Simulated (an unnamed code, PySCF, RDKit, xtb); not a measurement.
**CHGe−: from the formula to a structure**

Only the formula CHGe− is given (charge -1). Aim: find the structure of lowest free energy at 298.15 K, then its properties.

Plan: many cheap relaxations first (GFN2-xTB), then density-functional screening, relaxation at PBE0-D4/def2-TZVPD, vibrations and a final energy. The numbers are computed, not measured.

## (1) Drawing up candidates

All bonding patterns within simple valence rules are listed by program: one Lewis structure each, at most two rings and one unusual centre or charged pair. O–O, O–halogen and N–halogen bonds and N–N–N chains are not drawn. That gives 2 candidates.

```
label      SMILES     spin
 c406  [CH]#[Ge-]  singlet
 c472  [C-]#[GeH]  singlet
```

Candidates are built by distance geometry, with a force field where one applies, in up to four conformers (letters a to d). 2 starts with atoms placed at random are added, to find patterns that the rules miss.

## (2) First filter: tight binding

All 4 starts are relaxed the same way. One of them, c472a (enumerated, embedded by distance geometry and UFF), in full:

Input file start.xyz:

```xyz
3
c472a
C     -4.698862     0.467544     1.774036
Ge    -3.585756     0.715649     0.499283
H     -2.667128     0.969189    -0.526422
```

Launch:

```
$ xtb start.xyz --gfn 2 --opt --chrg -1
```

Standard output (excerpt; [...] marks lines left out):

```text
* xtb version 6.7.1
[...]
          :  # basis functions                  15          :
[...]
          :  # electrons                        10          :
[...]
          :  Hamiltonian                  GFN2-xTB          :
[...]
          :  net charge                         -1          :
          :  unpaired electrons                  0          :
[...]
   *** convergence criteria satisfied after 16 iterations ***
[...]
   *** GEOMETRY OPTIMIZATION CONVERGED AFTER 7 ITERATIONS ***
[...]
   *** convergence criteria satisfied after 3 iterations ***
[...]
         ::                     SUMMARY                     ::
         :::::::::::::::::::::::::::::::::::::::::::::::::::::
         :: total energy              -4.553405045566 Eh    ::
         :: gradient norm              0.000090408733 Eh/a0 ::
         :: HOMO-LUMO gap              1.377763949324 eV    ::
         ::.................................................::
         :: SCC energy                -4.592082482371 Eh    ::
         :: -> isotropic ES            0.133889061606 Eh    ::
         :: -> anisotropic ES          0.010601599744 Eh    ::
         :: -> anisotropic XC          0.001149743907 Eh    ::
         :: -> dispersion             -0.005382058138 Eh    ::
         :: repulsion energy           0.038677436805 Eh    ::
         :: add. restraining           0.000000000000 Eh    ::
         :: total charge              -0.999999999995 e     ::
         :::::::::::::::::::::::::::::::::::::::::::::::::::::
[...]
         5        2.0000           -0.0713012              -1.9402 (HOMO)
         6                         -0.0206693              -0.5624 (LUMO)
[...]
     #   Z          covCN         q      C6AA      α(0)
     1   6 C        0.903    -0.453    52.733    12.147
     2  32 Ge       0.987     0.018   289.093    36.358
     3   1 H        0.084    -0.565   526.822    41.954
[...]
     #   Z sym  total        # sym  WBO       # sym  WBO       # sym  WBO
 ---------------------------------------------------------------------------
     1   6 C    2.928 --     2 Ge   2.780     3 H    0.148
     2  32 Ge   3.314 --     1 C    2.780     3 H    0.534
     3   1 H    0.681 --     2 Ge   0.534     1 C    0.148
 ---------------------------------------------------------------------------
[...]
molecular dipole:
                 x           y           z       tot (Debye)
 q only:        6.547      -1.447      -0.705
   full:        7.226      -1.282      -1.474      19.026
molecular quadrupole (traceless):
[...]
          | TOTAL ENERGY               -4.553405045566 Eh   |
          | GRADIENT NORM               0.000090408733 Eh/α |
          | HOMO-LUMO GAP               1.377763949324 eV   |
           -------------------------------------------------
[...]
```

## (3) Distinct minima at GFN2-xTB

4 of the 4 relaxations converged; 2 ended on a minimum already found. 2 distinct structures remain:

```
label             start   SMILES after     spin  energy (kcal/mol)        note
 c677  random and drawn     [CH]#[Ge-]  singlet                0.0            
c472a             drawn  [C][Ge].[H] ‡  singlet               28.2  fell apart
```

‡ marks the bonded skeleton alone, with all bonds drawn single: no Lewis structure was assigned that passes a check against the bond lengths.

## (4) Single points on the low minima

A choice of the minima (the low ones first, few conformers of a pattern, up to a cap) and the lowest that fell apart get a single point at r2SCAN-D4/def2-SVPD on the tight-binding geometry, and one at HF/STO-3G for comparison. The lowest singlets are also tried as triplets at the same geometry (label ending in t). The first, c677:

Input file input.yaml:

```yaml
crystal:
  periodic: [false, false, false]
  atoms:
    - {symbol: C, position_ang: [0.046912, 0.044357, -0.062538]}
    - {symbol: Ge, position_ang: [-0.728389, 1.297724, 0.799257]}
    - {symbol: H, position_ang: [0.551028, -0.770711, -0.623180]}
basis:
  gaussian: {orbitals: def2-SVPD}
hamiltonian: {xc: {name: r2SCAN}, dispersion: d4}
scf: {lower_state_search: off}
total_charge: -1
```

Launch:

```
$ dft run input.yaml --threads 1 --pin off --max-ram 2610MiB --events-out events.jsonl --progress --plain --runs-dir runs
```

Standard output (excerpt; [...] marks lines left out):

```text
Warning: RAYON_NUM_THREADS=1 ignored (pool sized by the plan → 1); use --threads N
Functional definition: r2SCAN
  name "r2SCAN"
[...]
642 factors; their error is unknown
[...]
mean field -57561.10110930 eV, -2115.3314494512 hartree, gradient 4.6e-7 eV, S^2 0.000000; 0 other end points of the search recorded, 0 dependent functions left out
reference -57561.10111892 eV, -2115.3314498048 hartree; 20, 20 occupied and 46, 46 virtual orbitals, 642 factors
Total energy: -57561.11207075 eV, -2115.3318522768 hartree
Checks for a lower state left out: stability, starts, cluster_reference, orbital_swaps, neighbouring_geometries, increment
```

Run time: 2.4 s. Hardware: 1 thread of Intel Xeon at 2.50GHz (Skylake/Cascade Lake), shared host.

Relative energies in kcal/mol, each column from its lowest structure that stays in one piece:

```
label         SMILES     spin  GFN2-xTB  HF/STO-3G  r2SCAN-D4/def2-SVPD
 c677     [CH]#[Ge-]  singlet       0.0        0.0                  0.0
c677t     [CH]#[Ge-]  triplet         –          –                 57.9
c472a  [C][Ge].[H] ‡  singlet      28.2      121.0                 77.5
```

‡ marks the bonded skeleton alone, with all bonds drawn single: no Lewis structure was assigned that passes a check against the bond lengths.

## (5) Refinement at PBE0-D4/def2-TZVPD

2 candidates are relaxed at PBE0-D4/def2-TZVPD (chosen among the lowest in one piece, with other spins of them); 1 did not finish. The first, c677:

Input file input.yaml:

```yaml
crystal:
  periodic: [false, false, false]
  atoms:
    - symbol: C
      position_ang: [0.046912, 0.044357, -0.062538]
    - symbol: Ge
      position_ang: [-0.728389, 1.297724, 0.799257]
    - symbol: H
      position_ang: [0.551028, -0.770711, -0.623180]
basis:
  gaussian:
    orbitals: def2-TZVPD
total_charge: -1
hamiltonian:
  xc: {name: PBE0}
  dispersion: d4
scf:
  lower_state_search: "off"
relax:
  f_tol: 0.003
```

Launch:

```
$ dft run input.yaml --threads 1 --pin off --max-ram 2610MiB --events-out events.jsonl --progress --plain --runs-dir runs
```

Standard output (excerpt; [...] marks lines left out):

```text
Warning: RAYON_NUM_THREADS=1 ignored (pool sized by the plan → 1); use --threads N
[...]
Functional definition: PBE0
  name "PBE0"
[...]
651 factors; their error is unknown
[...]
mean field -57561.62371903 eV, -2115.3506550046 hartree, gradient 1.4e-6 eV, S^2 0.000000; 0 other end points of the search recorded, 0 dependent functions left out
[...]
reference -57561.62374233 eV, -2115.3506558607 hartree; 20, 20 occupied and 80, 80 virtual orbitals, 651 factors
relax step   1: F+E_penalty+E_count = -57561.66830681 eV  Δ(F+E_penalty+E_count) = +0.000e0 eV  max|allowed force component| = 7.302e-1 eV/Å  Δτ_max = 0.0000 Å  (16 SCF iters, accepted)
[...]
relax step   4: F+E_penalty+E_count = -57561.67988644 eV  Δ(F+E_penalty+E_count) = -1.520e-6 eV  max|allowed force component| = 3.273e-3 eV/Å  Δτ_max = 0.0003 Å  (24 SCF iters, accepted)
[...]
relax step   5: F+E_penalty+E_count = -57561.67988670 eV  Δ(F+E_penalty+E_count) = -2.588e-7 eV  max|allowed force component| = 5.824e-5 eV/Å  Δτ_max = 0.0001 Å  (24 SCF iters, accepted)
Total energy: -57561.67990978 eV, -2115.3527199763 hartree
Atom 0 at     0.051322     0.037190    -0.067543 Å, force     0.000018    -0.000043    -0.000058 eV/Å
Atom 1 at    -0.725433     1.292959     0.796010 Å, force    -0.000013     0.000026     0.000029 eV/Å
Atom 2 at     0.543662    -0.758779    -0.614927 Å, force    -0.000005     0.000017     0.000029 eV/Å
Dipole moment:    -0.154121     0.249163     0.171334 e Å
Checks for a lower state left out: stability, starts, cluster_reference, orbital_swaps, neighbouring_geometries, increment
```

Run time: 19 s. Hardware: 1 thread of Intel Xeon at 2.50GHz (Skylake/Cascade Lake), shared host.

Energy change by step (eV): 0.0000, -0.0108, -0.0116, -0.0116, -0.0116.

After the run. Bond lengths: C1–Ge2 1.711 Å, C1–H3 1.084 Å. Angles: Ge2–C1–H3 180.0°.

## (6) Ranking at PBE0-D4/def2-TZVPD

```
label     spin  r2SCAN-D4/def2-SVPD (kcal/mol)  PBE0-D4/def2-TZVPD, relaxed (kcal/mol)  time
 c677  singlet                             0.0                                     0.0  19 s
```

## (7) Harmonic analysis of the finalists

The lowest few in one piece go on as finalists. Harmonic vibrations at PBE0-D4/def2-TZVPD test each finalist and give the zero-point energy and the thermal terms. The first, c677:

Input file input.yaml:

```yaml
crystal:
  periodic: [false, false, false]
  atoms:
    - {symbol: C, position_ang: [0.000000, 0.000000, -0.208772]}
    - {symbol: Ge, position_ang: [0.000000, 0.000000, 1.501792]}
    - {symbol: H, position_ang: [0.000000, 0.000000, -1.293020]}
basis:
  gaussian: {orbitals: def2-TZVPD}
scf: {lower_state_search: "off"}
phonons: {}
total_charge: -1
hamiltonian: {xc: pbe0, dispersion: d4}
```

Launch:

```
$ dft run input.yaml --threads 1 --pin off --max-ram 2610MiB --events-out events.jsonl --progress --plain --runs-dir runs
```

Standard output (excerpt; [...] marks lines left out):

```text
Warning: RAYON_NUM_THREADS=1 ignored (pool sized by the plan → 1); use --threads N
[... 2 set-up lines as earlier in the session ...]
[...]
651 factors; their error is unknown
[...]
mean field -57561.63540472 eV, -2115.3510844458 hartree, gradient 8.6e-7 eV, S^2 0.000000; 0 other end points of the search recorded, 0 dependent functions left out
[...]
reference -57561.63542780 eV, -2115.3510852940 hartree; 20, 20 occupied and 80, 80 virtual orbitals, 651 factors
[...]
651 factors; their error is unknown
mean field -57561.63539746 eV, -2115.3510841789 hartree, gradient 2.4e-6 eV, S^2 0.000000; 0 other end points of the search recorded, 0 dependent functions left out
[...]
reference -57561.63542054 eV, -2115.3510850270 hartree; 20, 20 occupied and 80, 80 virtual orbitals, 651 factors
[...]
651 factors; their error is unknown
[...]
reference -57561.63532666 eV, -2115.3510815770 hartree; 20, 20 occupied and 80, 80 virtual orbitals, 651 factors
[...]
651 factors; their error is unknown
[...]
mean field -57561.63528693 eV, -2115.3510801168 hartree, gradient 2.5e-6 eV, S^2 0.000000; 0 other end points of the search recorded, 0 dependent functions left out
[...]
reference -57561.63531003 eV, -2115.3510809657 hartree; 20, 20 occupied and 80, 80 virtual orbitals, 651 factors
Total energy: -57561.67990978 eV, -2115.3527199764 hartree
Atom 0 at     0.000000     0.000000    -0.208772 Å, force     0.000000     0.000000    -0.000029 eV/Å
Atom 1 at     0.000000     0.000000     1.501792 Å, force     0.000000    -0.000000     0.000027 eV/Å
Atom 2 at     0.000000     0.000000    -1.293020 Å, force    -0.000000    -0.000000     0.000001 eV/Å
Dipole moment:     0.000000     0.000000     0.339398 e Å
Vibrations: 537.09 537.09 976.80 3217.17 cm⁻¹, zero-point energy 0.326584 eV
Checks for a lower state left out: stability, starts, cluster_reference, orbital_swaps, neighbouring_geometries, increment
```

Wall time 59 s (1 thread of Intel Xeon at 2.50GHz (Skylake/Cascade Lake), shared host).

## (8) Zero-point energy and free-energy terms

At 298.15 K and 1 atm, ideal gas, rigid rotor and harmonic oscillator:

```
label      SMILES     spin  point group  lowest mode (cm⁻¹)  zero-point (kcal/mol)  G − E (kcal/mol)
 c677  [CH]#[Ge-]  singlet          C∞v                 537                    7.5              -6.4
```

## (9) Energies at the top level

Each finalist gets a single point at CCSD(T)/def2-TZVPPD.

c677, CCSD(T)/def2-TZVPPD:

Input file input.yaml:

```yaml
crystal:
  periodic: [false, false, false]
  atoms:
    - symbol: C
      position_ang: [0.000000, 0.000000, -0.208772]
    - symbol: Ge
      position_ang: [0.000000, 0.000000, 1.501792]
    - symbol: H
      position_ang: [0.000000, 0.000000, -1.293020]
basis:
  gaussian:
    orbitals: def2-TZVPPD.json
correlation:
  method: ccsd_t
  frozen_orbitals: {C: 1, H: 0, Ge: 9}
total_charge: -1
```

The basis set def2-TZVPPD is read from a file made from the Basis Set Exchange's data (not shown).

Launch:

```
$ dft run input.yaml --threads 1 --pin off --max-ram 2610MiB --events-out events.jsonl --progress --plain --runs-dir runs
```

Standard output (excerpt; [...] marks lines left out):

```text
Warning: RAYON_NUM_THREADS=1 ignored (pool sized by the plan → 1); use --threads N
Functional definition: HF
  name "HF"
[...]
659 factors; integrals over basis functions are off by at most 1.4e-3 eV
[...]
mean field -57517.74971378 eV, -2113.7383150502 hartree, gradient 2.8e-6 eV, S^2 0.000000; 0 other end points of the search recorded, 0 dependent functions left out; unrestricted orbitals would lower it
10 core orbitals not correlated: weight in the atoms' cores, before any rotation towards them, 1.000 or more for the frozen orbitals, at most 0.000 for the correlated occupied ones
reference -57517.74971378 eV, -2113.7383150502 hartree; 10, 10 occupied and 88, 88 virtual orbitals, 659 factors
second order -11.64936533 eV of doubles, -0.00000000 eV of singles
cycle   1  -10.94066054 eV  change    7.1e-1 eV  update   1.2e-1
[...]
cycle  10  -11.52580938 eV  change    2.3e-5 eV  update   6.9e-6
perturbative correction -0.69707232 eV, -0.0256169352 hartree
Total energy: -57529.97259547 eV, -2114.1874976675 hartree
```

Run time: 13 s. Hardware: 1 thread of Intel Xeon at 2.50GHz (Skylake/Cascade Lake), shared host.

For c677 the log finds that unrestricted Hartree-Fock orbitals lie lower, a sign to watch the closed-shell reference there.

## (10) The ranking

Energies in kcal/mol from c677; G adds the thermal terms to the CCSD(T)/def2-TZVPPD energy. The columns left of the relaxed level are at the tight-binding geometries.

```
label      SMILES     spin  GFN2-xTB  HF/STO-3G  r2SCAN-D4/def2-SVPD  PBE0-D4/def2-TZVPD  HF/def2-TZVPPD  MP2/def2-TZVPPD  CCSD(T)/def2-TZVPPD    G  share at equilibrium     T1
 c677  [CH]#[Ge-]  singlet       0.0        0.0                  0.0                 0.0             0.0              0.0                  0.0  0.0               100.0 %  0.016
```

Lowest found: c677, `[CH]#[Ge-]`, a singlet of point group C∞v. Bond lengths: C1–Ge2 1.711 Å, C1–H3 1.084 Å. Angles: Ge2–C1–H3 180.0°.

```xyz
3

C     0.0000    0.0000   -0.2088
Ge    0.0000    0.0000    1.5018
H     0.0000    0.0000   -1.2930
```

## (11) Density, orbitals and dipole (PBE0/def2-TZVPD)

Input file input.yaml:

```yaml
crystal:
  periodic: [false, false, false]
  atoms:
    - {symbol: C, position_ang: [0.000000, 0.000000, -0.208772]}
    - {symbol: Ge, position_ang: [0.000000, 0.000000, 1.501792]}
    - {symbol: H, position_ang: [0.000000, 0.000000, -1.293020]}
basis:
  gaussian:
    orbitals: def2-TZVPD
total_charge: -1
hamiltonian:
  xc: {name: PBE0}
output: {forces: true, orbitals: {seedname: orbitals}}
```

Launch:

```
$ dft run input.yaml --threads 1 --pin off --max-ram 2610MiB --events-out events.jsonl --progress --plain --runs-dir runs
```

Standard output (excerpt; [...] marks lines left out):

```text
Warning: RAYON_NUM_THREADS=1 ignored (pool sized by the plan → 1); use --threads N
[... 2 set-up lines as earlier in the session ...]
[...]
651 factors; their error is unknown
[...]
mean field -57561.63540472 eV, -2115.3510844458 hartree, gradient 1.1e-5 eV, S^2 0.000000; 0 other end points of the search recorded, 0 dependent functions left out
[...]
reference -57561.63542780 eV, -2115.3510852940 hartree; 20, 20 occupied and 80, 80 virtual orbitals, 651 factors
Total energy: -57561.63542780 eV, -2115.3510852940 hartree
Atom 0 at     0.000000     0.000000    -0.208772 Å, force     0.000000     0.000000    -0.007446 eV/Å
Atom 1 at     0.000000     0.000000     1.501792 Å, force     0.000000    -0.000000     0.003896 eV/Å
Atom 2 at     0.000000     0.000000    -1.293020 Å, force    -0.000000    -0.000000     0.003550 eV/Å
Dipole moment:     0.000000     0.000000     0.339398 e Å
```

Wall time 4.2 s (1 thread of Intel Xeon at 2.50GHz (Skylake/Cascade Lake), shared host).

## (12) Frequencies after a tight-binding relaxation (GFN2-xTB)

Input file start.xyz:

```xyz
3
c677
C      0.000000     0.000000    -0.208772
Ge     0.000000     0.000000     1.501792
H      0.000000     0.000000    -1.293020
```

Launch:

```
$ xtb start.xyz --gfn 2 --ohess tight --chrg -1
```

Standard output (excerpt; [...] marks lines left out):

```text
* xtb version 6.7.1
[...]
          :  # basis functions                  15          :
[...]
          :  # electrons                        10          :
[...]
          :  Hamiltonian                  GFN2-xTB          :
[...]
          :  net charge                         -1          :
          :  unpaired electrons                  0          :
[...]
   *** convergence criteria satisfied after 13 iterations ***
[...]
   *** GEOMETRY OPTIMIZATION CONVERGED AFTER 4 ITERATIONS ***
[...]
   *** convergence criteria satisfied after 3 iterations ***
[...]
         ::                     SUMMARY                     ::
         :::::::::::::::::::::::::::::::::::::::::::::::::::::
         :: total energy              -4.598322405514 Eh    ::
         :: gradient norm              0.000268771177 Eh/a0 ::
         :: HOMO-LUMO gap              3.547276627861 eV    ::
         ::.................................................::
         :: SCC energy                -4.655602943303 Eh    ::
         :: -> isotropic ES            0.197545388182 Eh    ::
         :: -> anisotropic ES          0.005504568869 Eh    ::
         :: -> anisotropic XC          0.000821662336 Eh    ::
         :: -> dispersion             -0.001611094004 Eh    ::
         :: repulsion energy           0.057280537789 Eh    ::
         :: add. restraining           0.000000000000 Eh    ::
         :: total charge              -1.000000000000 e     ::
         :::::::::::::::::::::::::::::::::::::::::::::::::::::
[...]
         5        2.0000            0.0095510               0.2599 (HOMO)
         6                          0.1399110               3.8072 (LUMO)
[...]
     #   Z          covCN         q      C6AA      α(0)
     1   6 C        1.824    -0.420    45.081    10.848
     2  32 Ge       0.903    -0.340   303.236    37.245
     3   1 H        0.921    -0.240    14.380     5.931
[...]
molecular dipole:
                 x           y           z       tot (Debye)
Molecule has the following symmetry elements: (Cinf) (sigma)
It seems to be the Cinfv point group
 q only:       -0.000      -0.000      -0.217
[...]
          | TOTAL ENERGY               -4.598322405514 Eh   |
          | TOTAL ENTHALPY             -4.583684037119 Eh   |
          | TOTAL FREE ENERGY          -4.609657163498 Eh   |
          | GRADIENT NORM               0.000268779372 Eh/α |
[...]
```

## (13) Electronic excitations (TD-PBE0/def2-SVPD)

An in-house driver calls PySCF's response routines at TD-PBE0/def2-SVPD; it has no typed input.

Standard output:

```text
coarse grid: 15072 points
cycle   1  E = -2114.9050498085  dE = -5.026e-01  |g| = 6.864e-01  |ddm| = 2.086e+00
cycle   2  E = -2114.0545082783  dE =  8.505e-01  |g| = 1.507e+00  |ddm| = 2.660e+00
cycle   3  E = -2115.0144697951  dE = -9.600e-01  |g| = 2.730e-01  |ddm| = 2.129e+00
cycle   4  E = -2115.0453971089  dE = -3.093e-02  |g| = 6.167e-02  |ddm| = 4.120e-01
cycle   5  E = -2115.0468051304  dE = -1.408e-03  |g| = 2.248e-02  |ddm| = 1.224e-01
cycle   6  E = -2115.0468904940  dE = -8.536e-05  |g| = 5.257e-03  |ddm| = 2.515e-02
cycle   7  E = -2115.0468969968  dE = -6.503e-06  |g| = 1.469e-03  |ddm| = 7.274e-03
final grid: 29624 points
cycle   8  E = -2115.0468778206  dE =  6.249e-06  |g| = 4.554e-03  |ddm| = 5.992e-03
cycle   9  E = -2115.0468160591  dE =  6.176e-05  |g| = 1.432e-02  |ddm| = 1.799e-02
cycle  10  E = -2115.0468848069  dE = -6.875e-05  |g| = 1.379e-04  |ddm| = 1.363e-02
cycle  11  E = -2115.0468848089  dE = -2.030e-09  |g| = 6.438e-06  |ddm| = 1.140e-04
cycle  12  E = -2115.0468848089  dE = -1.501e-11  |g| = 2.127e-06  |ddm| = 2.025e-05
converged SCF energy = -2115.0468848089

Static polarisability (au): isotropic 67.206, principal 57.862 57.862 85.894

Singlet excitations
state   eV       nm        f      main configurations
  1   3.3401    371.2   0.00000   H-1->L+1 0.45, H->L 0.45
  2   3.6115    343.3   0.00000   H->L+1 0.43, H-1->L 0.43
  3   3.6115    343.3   0.00000   H->L 0.43, H-1->L+1 0.43
  4   4.1544    298.4   0.09360   H-1->L+2 0.54, H->L+2 0.43
  5   4.1544    298.4   0.09360   H->L+2 0.54, H-1->L+2 0.43
  6   4.5797    270.7   0.00078   H-1->L+3 0.96
  7   4.5797    270.7   0.00078   H->L+3 0.96
  8   5.5356    224.0   0.26958   H->L+1 0.32, H-1->L 0.32, H-2->L+3 0.10

Triplet excitations (Tamm-Dancoff, eV): 2.3819 2.7733 2.7733
```

The roots found:

```
excited state  energy (eV)  strength
            1        3.340    0.0000
            2        3.611    0.0000
            3        3.611    0.0000
            4        4.154    0.0936
            5        4.154    0.0936
            6        4.580    0.0008
            7        4.580    0.0008
            8        5.536    0.2696
```

[end of part 1 of 2]
